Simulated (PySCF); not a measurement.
# NiI4 (-2): ligand-field states, part 2 of 2

PySCF 2.14.0. Atoms count from 0. The steps go on from the part before.

## 6. Ligand-field states: state-averaged CASSCF (angle to the S4 axis at 65°) in water

The job: settings as JSON, then the geometry in Å.

```
{"job": {"kind": "lf", "basis": {"metal": "x2c-TZVPall", "ligand": "x2c-SVPall"}, "nevpt": true, "solvent": "water", "reuse": true}, "charge": -2, "metal": "Ni", "open_shell": "d8"}
Ni     0.000000     0.000000     0.000000
I      1.685452     1.685452     1.111486
I     -1.685452    -1.685452     1.111486
I     -1.685452     1.685452    -1.111486
I      1.685452    -1.685452    -1.111486
```

Method: state-averaged CASSCF of the metal d shell, SC-NEVPT2 on the averaged canonical orbitals, state-interaction spin-orbit coupling.

Log:

```text
basis functions 192, electrons 242, active (8e, 5o)
start from the orbitals of the previous structure
stage 1: DIIS on the effective Fock matrix, level shift 0.30
cycle   1  E = -29966.9459589082  dE = -2.997e+04  max|g| = 1.532e+00
cycle   2  E = -29967.6318858821  dE = -6.859e-01  max|g| = 3.077e-01
cycle   3  E = -29967.7831390391  dE = -1.513e-01  max|g| = 2.001e-01
cycle   4  E = -29967.8098556181  dE = -2.672e-02  max|g| = 9.556e-02
cycle   5  E = -29967.7905836808  dE =  1.927e-02  max|g| = 1.064e-01
cycle   6  E = -29967.7935696455  dE = -2.986e-03  max|g| = 8.757e-02
cycle   7  E = -29967.8169858936  dE = -2.342e-02  max|g| = 9.546e-02
cycle   8  E = -29967.7297402813  dE =  8.725e-02  max|g| = 1.752e-01
cycle   9  E = -29967.3901408704  dE =  3.396e-01  max|g| = 5.001e-01
cycle  10  E = -29967.0190952802  dE =  3.710e-01  max|g| = 8.683e-01
cycle  11  E = -29966.8013691533  dE =  2.177e-01  max|g| = 1.045e+00
cycle  12  E = -29966.7138346805  dE =  8.753e-02  max|g| = 1.093e+00
cycle  13  E = -29966.6635575895  dE =  5.028e-02  max|g| = 1.113e+00
cycle  14  E = -29966.6323500211  dE =  3.121e-02  max|g| = 1.191e+00
cycle  15  E = -29967.0619261733  dE = -4.296e-01  max|g| = 8.928e-01
stage 2: quasi-Newton rotations from the point of smallest gradient
cycle  17  E = -29967.8647160535  dE = -7.115e-02  max|g| = 2.110e-02
cycle  18  E = -29967.8662436590  dE = -1.528e-03  max|g| = 2.074e-02
cycle  19  E = -29967.8665400489  dE = -2.964e-04  max|g| = 1.762e-02
cycle  20  E = -29967.8666116370  dE = -7.159e-05  max|g| = 1.586e-03
cycle  21  E = -29967.8666163783  dE = -4.741e-06  max|g| = 3.825e-04
cycle  22  E = -29967.8666166829  dE = -3.045e-07  max|g| = 9.218e-05
cycle  23  E = -29967.8666167143  dE = -3.144e-08  max|g| = 1.809e-05
cycle  24  E = -29967.8666167147  dE = -4.002e-10  max|g| = 3.538e-06
converged average energy = -29967.8666167147

 mult deg   label        CASSCF/cm-1   NEVPT2/cm-1
   3   2   3E                  0.0           0.0
   3   1   3B2               554.0        1124.0
   3   1   3A2              1286.1        2371.0
   3   2   3E               2376.1        4487.2
   3   1   3B1              3343.5        6338.9
   1   1   1A1             15854.7       13427.9
   1   2   1E              16329.6       14697.4
   1   1   1B2             16447.6       15056.9
   3   1   3A2             19027.3       16562.1
   1   1   1B1             18050.5       17883.4
   3   2   3E              20876.7       19591.9
   1   1   1A2             24091.7       22109.2
   1   1   1A1             24784.6       23878.9
   1   2   1E              25162.0       23944.5
   1   1   1B2             25444.6       24096.6
   1   1   1B1             26833.2       26721.6
   1   2   1E              27032.4       26876.9
   1   1   1A1             27295.4       27296.9
   1   1   1A1             61529.2       53582.3

spin-orbit levels / cm-1
      0.00  x1  3E 0.96
     87.49  x1  3E 0.99
    309.89  x2  3E 0.83 3B2 0.15
    458.46  x1  3E 0.68 3B2 0.30
   1015.41  x1  3E 0.98
   1910.01  x2  3B2 0.83 3E 0.14
   2291.23  x1  3B2 0.70 3E 0.30
   2707.75  x1  3A2 0.85 3E 0.14
   2902.98  x2  3A2 0.88 3E 0.07 3E 0.04
   4881.82  x1  3E 0.83 3B1 0.15
   5072.93  x2  3E 0.84 3B1 0.09 3A2 0.07
   5088.90  x1  3E 0.99
   5293.15  x1  3E 0.98
   5378.78  x1  3E 0.85 3A2 0.12
   7201.66  x2  3B1 0.90 3E 0.09
   7308.56  x1  3B1 0.84 3E 0.15
  13946.25  x1  1A1 0.94 3A2 0.05
  15157.84  x2  1E 0.89 3A2 0.09
  15636.77  x1  1B2 0.96 3E 0.03
  17305.77  x1  3A2 0.94 1A1 0.05
  17385.69  x2  3A2 0.90 1E 0.09
  18053.83  x1  1B1 0.78 3E 0.22
  20090.76  x1  3E 0.97 1B2 0.03
  20313.21  x2  3E 0.98
  20456.71  x1  3E 0.78 1B1 0.22
  20525.84  x1  3E 1.00
  20549.47  x1  3E 0.98
  22765.60  x1  1A2 1.00
  24551.25  x1  1A1 1.00
  24610.39  x2  1E 1.00
```

Run time: 41 s. Hardware: 1 thread of Arm Neoverse V1, shared host; peak memory 0.65 GiB.

From this job:

| quantity | value |
| --- | --- |
| spin-orbit constant ζ | 608 cm⁻¹ |

Powder susceptibility:

| T (K) | χT (cm³ K/mol) | μ(eff) |
| --- | --- | --- |
| 2 | 0.069 | 0.74 |
| 20 | 0.685 | 2.34 |
| 100 | 2.110 | 4.11 |
| 300 | 2.613 | 4.57 |

## 7. Ligand-field states: state-averaged CASSCF (angle to the S4 axis at 72°) in water

The job: settings as JSON, then the geometry in Å.

```
{"job": {"kind": "lf", "basis": {"metal": "x2c-TZVPall", "ligand": "x2c-SVPall"}, "nevpt": true, "solvent": "water", "reuse": true}, "charge": -2, "metal": "Ni", "open_shell": "d8"}
Ni     0.000000     0.000000     0.000000
I      1.768671     1.768671     0.812715
I     -1.768671    -1.768671     0.812715
I     -1.768671     1.768671    -0.812715
I      1.768671    -1.768671    -0.812715
```

With the program's defaults for keys left out, this is: state-averaged CASSCF of the metal d shell, SC-NEVPT2 on the averaged canonical orbitals, state-interaction spin-orbit coupling.

Log:

```text
basis functions 192, electrons 242, active (8e, 5o)
start from the orbitals of the previous structure
stage 1: DIIS on the effective Fock matrix, level shift 0.30
cycle   1  E = -29966.1761903357  dE = -2.997e+04  max|g| = 1.658e+00
cycle   2  E = -29967.4968707002  dE = -1.321e+00  max|g| = 4.031e-01
cycle   3  E = -29967.7442340817  dE = -2.474e-01  max|g| = 1.720e-01
cycle   4  E = -29967.7211952805  dE =  2.304e-02  max|g| = 1.884e-01
cycle   5  E = -29967.6772430096  dE =  4.395e-02  max|g| = 1.300e-01
cycle   6  E = -29967.7190426684  dE = -4.180e-02  max|g| = 1.193e-01
cycle   7  E = -29967.7804639665  dE = -6.142e-02  max|g| = 1.059e-01
cycle   8  E = -29967.7910801092  dE = -1.062e-02  max|g| = 9.372e-02
cycle   9  E = -29967.4252610596  dE =  3.658e-01  max|g| = 4.231e-01
cycle  10  E = -29967.0153350883  dE =  4.099e-01  max|g| = 7.988e-01
cycle  11  E = -29966.7875395296  dE =  2.278e-01  max|g| = 1.039e+00
cycle  12  E = -29966.6922820314  dE =  9.526e-02  max|g| = 1.140e+00
cycle  13  E = -29966.6384811567  dE =  5.380e-02  max|g| = 1.210e+00
cycle  14  E = -29966.6617551321  dE = -2.327e-02  max|g| = 1.194e+00
cycle  15  E = -29966.6976126694  dE = -3.586e-02  max|g| = 1.160e+00
stage 2: quasi-Newton rotations from the point of smallest gradient
cycle  17  E = -29967.8464442340  dE = -5.536e-02  max|g| = 5.865e-02
cycle  19  E = -29967.8492264209  dE = -2.782e-03  max|g| = 2.040e-02
cycle  20  E = -29967.8502905051  dE = -1.064e-03  max|g| = 5.334e-03
cycle  21  E = -29967.8503520733  dE = -6.157e-05  max|g| = 2.746e-03
cycle  22  E = -29967.8503590888  dE = -7.016e-06  max|g| = 6.175e-04
cycle  23  E = -29967.8503596017  dE = -5.129e-07  max|g| = 2.778e-04
cycle  24  E = -29967.8503596820  dE = -8.032e-08  max|g| = 8.425e-05
cycle  25  E = -29967.8503596877  dE = -5.693e-09  max|g| = 2.047e-05
cycle  26  E = -29967.8503596885  dE = -7.822e-10  max|g| = 8.716e-06
converged average energy = -29967.8503596885

 mult deg   label        CASSCF/cm-1   NEVPT2/cm-1
   3   2   3E                  0.0           0.0
   3   1   3B2                77.4         284.2
   3   1   3A2              2181.8        3891.0
   3   2   3E               3310.5        6212.7
   3   1   3B1              3906.6        7401.0
   1   1   1A1             15024.6       11426.4
   1   2   1E              16505.5       14897.5
   1   1   1B2             16536.1       15079.9
   3   1   3A2             18733.2       16352.8
   1   1   1B1             19153.3       19916.6
   1   1   1A2             23105.8       20652.0
   3   2   3E              21857.6       21353.2
   1   1   1A1             24473.6       24071.9
   1   2   1E              25687.9       25152.2
   1   1   1B2             26378.4       25869.3
   1   1   1B1             27933.6       28569.5
   1   2   1E              28259.7       28978.7
   1   1   1A1             28516.2       29374.9
   1   1   1A1             62157.8       54848.8

spin-orbit levels / cm-1
      0.00  x1  3E 0.98
     66.96  x1  3E 0.99
     93.46  x2  3E 0.61 3B2 0.38
    105.40  x1  3B2 0.54 3E 0.45
   1019.20  x1  3E 0.99
   1285.83  x2  3B2 0.61 3E 0.38
   1789.62  x1  3E 0.54 3B2 0.46
   4191.24  x1  3A2 0.88 3E 0.11
   4375.13  x2  3A2 0.92 3E 0.06
   6427.56  x1  3E 0.75 3B1 0.24
   6671.62  x2  3E 0.77 3B1 0.16 3A2 0.06
   6764.06  x1  3E 0.99
   6970.84  x1  3E 0.99
   6997.55  x1  3E 0.88 3A2 0.10
   8296.61  x2  3B1 0.82 3E 0.16
   8465.47  x1  3B1 0.75 3E 0.24
  12054.45  x1  1A1 0.96
  15297.30  x2  1E 0.85 3A2 0.14
  15691.59  x1  1B2 0.97
  16999.80  x1  3A2 0.98
  17207.67  x2  3A2 0.86 1E 0.14
  19968.43  x1  1B1 0.74 3E 0.26
  21282.95  x1  1A2 1.00
  21772.74  x1  3E 0.98
  22020.88  x2  3E 0.99
  22237.51  x1  3E 0.98
  22257.21  x1  3E 1.00
  22278.64  x1  3E 0.74 1B1 0.26
  24737.34  x1  1A1 0.99
  25793.92  x2  1E 1.00
```

It took 45 s on 1 thread of Arm Neoverse V1, shared host; peak memory 0.63 GiB.

From this job:

| quantity | value |
| --- | --- |
| spin-orbit constant ζ | 610 cm⁻¹ |

Powder susceptibility:

| T (K) | χT (cm³ K/mol) | μ(eff) |
| --- | --- | --- |
| 2 | 0.107 | 0.93 |
| 20 | 1.067 | 2.92 |
| 100 | 2.646 | 4.60 |
| 300 | 2.806 | 4.74 |

## 8. Ligand-field states: state-averaged CASSCF (angle to the S4 axis at 80°) in water

The job: settings as JSON, then the geometry in Å.

```
{"job": {"kind": "lf", "basis": {"metal": "x2c-TZVPall", "ligand": "x2c-SVPall"}, "nevpt": true, "solvent": "water", "reuse": true}, "charge": -2, "metal": "Ni", "open_shell": "d8"}
Ni     0.000000     0.000000     0.000000
I      1.831438     1.831438     0.456695
I     -1.831438    -1.831438     0.456695
I     -1.831438     1.831438    -0.456695
I      1.831438    -1.831438    -0.456695
```

Level: state-averaged CASSCF of the metal d shell, SC-NEVPT2 on the averaged canonical orbitals, state-interaction spin-orbit coupling.

Log:

```text
basis functions 192, electrons 242, active (8e, 5o)
start from the orbitals of the previous structure
stage 1: DIIS on the effective Fock matrix, level shift 0.30
cycle   1  E = -29965.7280001445  dE = -2.997e+04  max|g| = 1.594e+00
cycle   2  E = -29967.2497551094  dE = -1.522e+00  max|g| = 5.951e-01
cycle   3  E = -29967.6051749508  dE = -3.554e-01  max|g| = 6.728e-01
cycle   4  E = -29967.7443406752  dE = -1.392e-01  max|g| = 1.172e-01
cycle   5  E = -29967.7243060406  dE =  2.003e-02  max|g| = 1.111e-01
cycle   6  E = -29967.7558056275  dE = -3.150e-02  max|g| = 8.312e-02
cycle   7  E = -29967.7237924896  dE =  3.201e-02  max|g| = 1.325e-01
cycle   8  E = -29967.5821230795  dE =  1.417e-01  max|g| = 3.346e-01
cycle   9  E = -29967.4220118821  dE =  1.601e-01  max|g| = 4.588e-01
cycle  10  E = -29967.2431446990  dE =  1.789e-01  max|g| = 6.041e-01
cycle  11  E = -29967.1147942551  dE =  1.284e-01  max|g| = 7.001e-01
cycle  12  E = -29967.0368358688  dE =  7.796e-02  max|g| = 7.758e-01
cycle  13  E = -29967.0485344350  dE = -1.170e-02  max|g| = 8.997e-01
cycle  14  E = -29967.1009700780  dE = -5.244e-02  max|g| = 8.548e-01
cycle  15  E = -29967.1172062667  dE = -1.624e-02  max|g| = 8.441e-01
stage 2: quasi-Newton rotations from the point of smallest gradient
cycle  17  E = -29967.8291558052  dE = -7.335e-02  max|g| = 2.617e-02
cycle  18  E = -29967.8309432406  dE = -1.787e-03  max|g| = 1.993e-02
cycle  19  E = -29967.8311847927  dE = -2.416e-04  max|g| = 1.891e-02
cycle  20  E = -29967.8312880864  dE = -1.033e-04  max|g| = 1.326e-03
cycle  21  E = -29967.8312938825  dE = -5.796e-06  max|g| = 6.154e-04
cycle  22  E = -29967.8312945790  dE = -6.965e-07  max|g| = 1.757e-04
cycle  23  E = -29967.8312946410  dE = -6.194e-08  max|g| = 4.929e-05
cycle  24  E = -29967.8312946485  dE = -7.563e-09  max|g| = 2.024e-05
cycle  25  E = -29967.8312946498  dE = -1.219e-09  max|g| = 7.608e-06
converged average energy = -29967.8312946498

 mult deg   label        CASSCF/cm-1   NEVPT2/cm-1
   3   1   3B2                 0.0           0.0
   3   2   3E                358.6         477.7
   3   1   3A2              3349.1        5576.0
   3   2   3E               4684.8        8545.1
   3   1   3B1              4944.6        9136.6
   1   1   1A1             14330.5        9416.8
   1   1   1B2             16835.4       15246.9
   1   2   1E              16978.3       15440.9
   3   1   3A2             19000.1       17114.2
   1   1   1A2             22533.2       19785.3
   1   1   1B1             20635.7       22410.8
   3   2   3E              23292.9       23759.3
   1   1   1A1             24818.9       25309.4
   1   2   1E              26700.4       27097.0
   1   1   1B2             27905.3       28575.7
   1   1   1B1             29547.2       31181.4
   1   2   1E              29931.7       31693.2
   1   1   1A1             30169.8       32040.8
   1   1   1A1             63286.4       56869.7

spin-orbit levels / cm-1
      0.00  x1  3B2 0.74 3E 0.26
     67.59  x2  3B2 0.69 3E 0.30
    386.17  x1  3E 0.99
    448.23  x1  3E 0.99
   1328.70  x2  3E 0.69 3B2 0.30
   1414.12  x1  3E 0.99
   1914.84  x1  3E 0.74 3B2 0.26
   5784.09  x1  3A2 0.91 3E 0.07
   5986.50  x2  3A2 0.95 3E 0.04
   8471.49  x1  3E 0.62 3B1 0.37
   8729.30  x2  3E 0.66 3B1 0.30 3A2 0.04
   8952.60  x1  3E 0.77 1A1 0.19
   8972.87  x1  3E 1.00
   9199.75  x1  3E 0.99
  10047.96  x2  3B1 0.69 3E 0.29
  10233.01  x1  1A1 0.78 3E 0.15 3A2 0.06
  10267.86  x1  3B1 0.62 3E 0.37
  15780.86  x2  1E 0.87 3A2 0.12
  15812.47  x1  1B2 0.97
  17624.98  x1  3A2 0.99
  17851.46  x2  3A2 0.88 1E 0.12
  20319.50  x1  1A2 1.00
  22319.60  x1  1B1 0.72 3E 0.28
  24040.53  x1  3E 0.99
  24308.85  x2  3E 0.99
  24495.70  x1  3E 0.96 1A1 0.04
  24563.52  x1  3E 1.00
  24623.40  x1  3E 0.72 1B1 0.28
  25914.27  x1  1A1 0.96 3E 0.04
  27643.79  x2  1E 1.00
```

Wall time 43 s (1 thread of Arm Neoverse V1, shared host); peak memory 0.63 GiB.

Key values:

| quantity | value |
| --- | --- |
| spin-orbit constant ζ | 611 cm⁻¹ |

Powder susceptibility:

| T (K) | χT (cm³ K/mol) | μ(eff) |
| --- | --- | --- |
| 2 | 0.113 | 0.95 |
| 20 | 1.108 | 2.98 |
| 100 | 2.366 | 4.35 |
| 300 | 2.658 | 4.61 |

## 9. Ligand-field states: state-averaged CASSCF (angle to the S4 axis at 90°) in water

The job: settings as JSON, then the geometry in Å.

```
{"job": {"kind": "lf", "basis": {"metal": "x2c-TZVPall", "ligand": "x2c-SVPall"}, "nevpt": true, "solvent": "water", "reuse": true}, "charge": -2, "metal": "Ni", "open_shell": "d8"}
Ni     0.000000     0.000000     0.000000
I      1.859691     1.859691     0.000000
I     -1.859691    -1.859691     0.000000
I     -1.859691     1.859691     0.000000
I      1.859691    -1.859691     0.000000
```

With the program's defaults for keys left out, this is: state-averaged CASSCF of the metal d shell, SC-NEVPT2 on the averaged canonical orbitals, state-interaction spin-orbit coupling.

Log:

```text
basis functions 192, electrons 242, active (8e, 5o)
start from the orbitals of the previous structure
stage 1: DIIS on the effective Fock matrix, level shift 0.30
cycle   1  E = -29964.9083599456  dE = -2.996e+04  max|g| = 2.121e+00
cycle   2  E = -29967.1238419010  dE = -2.215e+00  max|g| = 9.182e-01
cycle   3  E = -29967.4584890053  dE = -3.346e-01  max|g| = 8.660e-01
cycle   4  E = -29967.7211726371  dE = -2.627e-01  max|g| = 2.538e-01
cycle   5  E = -29967.3700375912  dE =  3.511e-01  max|g| = 4.803e-01
cycle   6  E = -29966.7546206897  dE =  6.154e-01  max|g| = 1.035e+00
cycle   7  E = -29966.7114995565  dE =  4.312e-02  max|g| = 1.102e+00
cycle   8  E = -29966.9247288210  dE = -2.132e-01  max|g| = 8.924e-01
cycle   9  E = -29967.0816729926  dE = -1.569e-01  max|g| = 7.228e-01
cycle  10  E = -29967.1510682184  dE = -6.940e-02  max|g| = 7.290e-01
cycle  11  E = -29967.1860460312  dE = -3.498e-02  max|g| = 6.877e-01
cycle  12  E = -29967.1826089428  dE =  3.437e-03  max|g| = 6.165e-01
cycle  13  E = -29967.1461182525  dE =  3.649e-02  max|g| = 7.282e-01
cycle  14  E = -29967.2094291051  dE = -6.331e-02  max|g| = 5.766e-01
cycle  15  E = -29967.5226619946  dE = -3.132e-01  max|g| = 1.792e-01
stage 2: quasi-Newton rotations from the point of smallest gradient
cycle  17  E = -29967.5863983139  dE = -6.374e-02  max|g| = 2.656e-01
cycle  18  E = -29967.6546739010  dE = -6.828e-02  max|g| = 7.529e-02
cycle  20  E = -29967.7200599279  dE = -6.539e-02  max|g| = 9.355e-02
cycle  21  E = -29967.7907128890  dE = -7.065e-02  max|g| = 6.352e-02
cycle  23  E = -29967.8180573488  dE = -2.734e-02  max|g| = 2.191e-02
cycle  24  E = -29967.8198624446  dE = -1.805e-03  max|g| = 5.392e-03
cycle  25  E = -29967.8200492147  dE = -1.868e-04  max|g| = 2.714e-03
cycle  26  E = -29967.8200587086  dE = -9.494e-06  max|g| = 1.994e-03
cycle  27  E = -29967.8200614613  dE = -2.753e-06  max|g| = 9.482e-04
cycle  28  E = -29967.8200620494  dE = -5.882e-07  max|g| = 2.568e-04
cycle  29  E = -29967.8200621353  dE = -8.586e-08  max|g| = 6.578e-05
cycle  30  E = -29967.8200621447  dE = -9.379e-09  max|g| = 2.091e-05
cycle  31  E = -29967.8200621457  dE = -1.059e-09  max|g| = 4.998e-06
converged average energy = -29967.8200621457

 mult deg   label        CASSCF/cm-1   NEVPT2/cm-1
   3   1   3B1g                0.0           0.0
   3   2   3Eg               567.9         846.8
   3   1   3A2g             3949.5        6438.4
   1   1   1A1g            13899.5        8322.4
   3   2   3Eg              5480.9        9966.5
   3   1   3B2g             5581.3       10270.6
   1   1   1B1g            16979.7       15375.8
   1   2   1Eg             17226.2       15801.4
   3   1   3A2g            19256.8       17874.5
   1   1   1A2g            22262.6       19480.2
   1   1   1B2g            21475.7       23875.8
   3   2   3Eg             24137.4       25246.2
   1   1   1A1g            25135.2       26266.2
   1   2   1Eg             27322.5       28362.5
   1   1   1B1g            28833.1       30284.8
   1   1   1B2g            30505.1       32815.9
   1   2   1Eg             30902.9       33335.7
   1   1   1A1g            31129.6       33652.2
   1   1   1A1g            63984.2       58196.9

spin-orbit levels / cm-1
      0.00  x1  3B1g 0.81 3Eg 0.19
     78.78  x2  3B1g 0.79 3Eg 0.20
    667.78  x1  3Eg 0.99
    731.31  x1  3Eg 1.00
   1521.88  x2  3Eg 0.79 3B1g 0.20
   1703.97  x1  3Eg 0.99
   2122.96  x1  3Eg 0.80 3B1g 0.19
   6506.94  x1  3A2g 0.88 1A1g 0.07 3Eg 0.04
   6782.15  x2  3A2g 0.96
   8791.54  x1  1A1g 0.86 3Eg 0.10 3A2g 0.04
   9687.16  x1  3Eg 0.54 3B2g 0.45
   9942.61  x2  3Eg 0.58 3B2g 0.40
  10294.93  x1  3Eg 1.00
  10536.40  x1  3Eg 1.00
  10603.32  x1  3Eg 0.86 3A2g 0.07 1A1g 0.06
  11180.62  x2  3B2g 0.59 3Eg 0.38
  11417.66  x1  3B2g 0.53 3Eg 0.44
  15888.00  x1  1B1g 0.97
  16105.76  x2  1Eg 0.89 3A2g 0.09
  18290.08  x1  3A2g 0.99
  18489.53  x2  3A2g 0.91 1Eg 0.09
  19930.42  x1  1A2g 1.00
  23696.55  x1  1B2g 0.72 3Eg 0.28
  25425.54  x1  3Eg 0.99
  25701.39  x2  3Eg 0.99
  25851.63  x1  3Eg 0.90 1A1g 0.09
  25965.28  x1  3Eg 1.00
  26022.56  x1  3Eg 0.72 1B2g 0.28
  26828.25  x1  1A1g 0.90 3Eg 0.09
  28826.28  x2  1Eg 1.00
```

Wall time 50 s (1 thread of Arm Neoverse V1, shared host); peak memory 0.63 GiB.

In short:

| quantity | value |
| --- | --- |
| spin-orbit constant ζ | 612 cm⁻¹ |

Powder susceptibility:

| T (K) | χT (cm³ K/mol) | μ(eff) |
| --- | --- | --- |
| 2 | 0.089 | 0.85 |
| 20 | 0.890 | 2.67 |
| 100 | 2.134 | 4.13 |
| 300 | 2.419 | 4.40 |

## 10. Ligand field across the series

From the NEVPT2 states (cm⁻¹; the spread is that of the fitted one-electron ligand-field levels):

| step | setting | ground state | next state | orbital spread | Racah B | ζ | μ(eff), 300 K |
| --- | --- | --- | --- | --- | --- | --- | --- |
| 2 | as given | 3T1 | 3T2 at 2393 | 2503 | 1049 | 608 | 4.58 |
| 3 | angle to the S4 axis at 45 | 3A2 | 3E at 1904 | 3494 | 1051 | 608 | 4.11 |
| 4 | angle to the S4 axis at 50 | 3A2 | 3E at 982 | 3002 | 1050 | 608 | 4.38 |
| 5 | angle to the S4 axis at 60 | 3E | 3A2 at 1192 | 3643 | 1050 | 608 | 4.54 |
| 6 | angle to the S4 axis at 65 | 3E | 3B2 at 1124 | 4880 | 1056 | 608 | 4.57 |
| 7 | angle to the S4 axis at 72 | 3E | 3B2 at 284 | 6740 | 1072 | 610 | 4.74 |
| 8 | angle to the S4 axis at 80 | 3B2 | 3E at 478 | 8689 | 1098 | 611 | 4.61 |
| 9 | angle to the S4 axis at 90 | 3B1g | 3Eg at 847 | 9798 | 1118 | 612 | 4.40 |

## 11. Outcome

The summary covers parts 1 to 2.

```
                                                         quantity       value
   spin-orbit constant ζ (step 2, state-averaged CASSCF in water)    608 cm⁻¹
ground multiplicity, μ(eff) at 300 K (step 2, 4 donors at 2.63 Å)  3, 4.58 μB
ground multiplicity, μ(eff) at 300 K (step 3, 4 donors at 2.63 Å)  3, 4.11 μB
ground multiplicity, μ(eff) at 300 K (step 4, 4 donors at 2.63 Å)  3, 4.38 μB
ground multiplicity, μ(eff) at 300 K (step 5, 4 donors at 2.63 Å)  3, 4.54 μB
ground multiplicity, μ(eff) at 300 K (step 6, 4 donors at 2.63 Å)  3, 4.57 μB
ground multiplicity, μ(eff) at 300 K (step 7, 4 donors at 2.63 Å)  3, 4.74 μB
ground multiplicity, μ(eff) at 300 K (step 8, 4 donors at 2.63 Å)  3, 4.61 μB
ground multiplicity, μ(eff) at 300 K (step 9, 4 donors at 2.63 Å)  3, 4.40 μB
```

In step 2, χT goes from 0.03 at 2 K to 2.62 cm³ K/mol at 300 K, as higher levels fill or mix in. The spread of the ligand-field levels runs from 2503 cm⁻¹ (as given) to 9798 cm⁻¹ (angle to the S4 axis at 90); μ(eff) at 300 K: 4.11 to 4.74 μB.
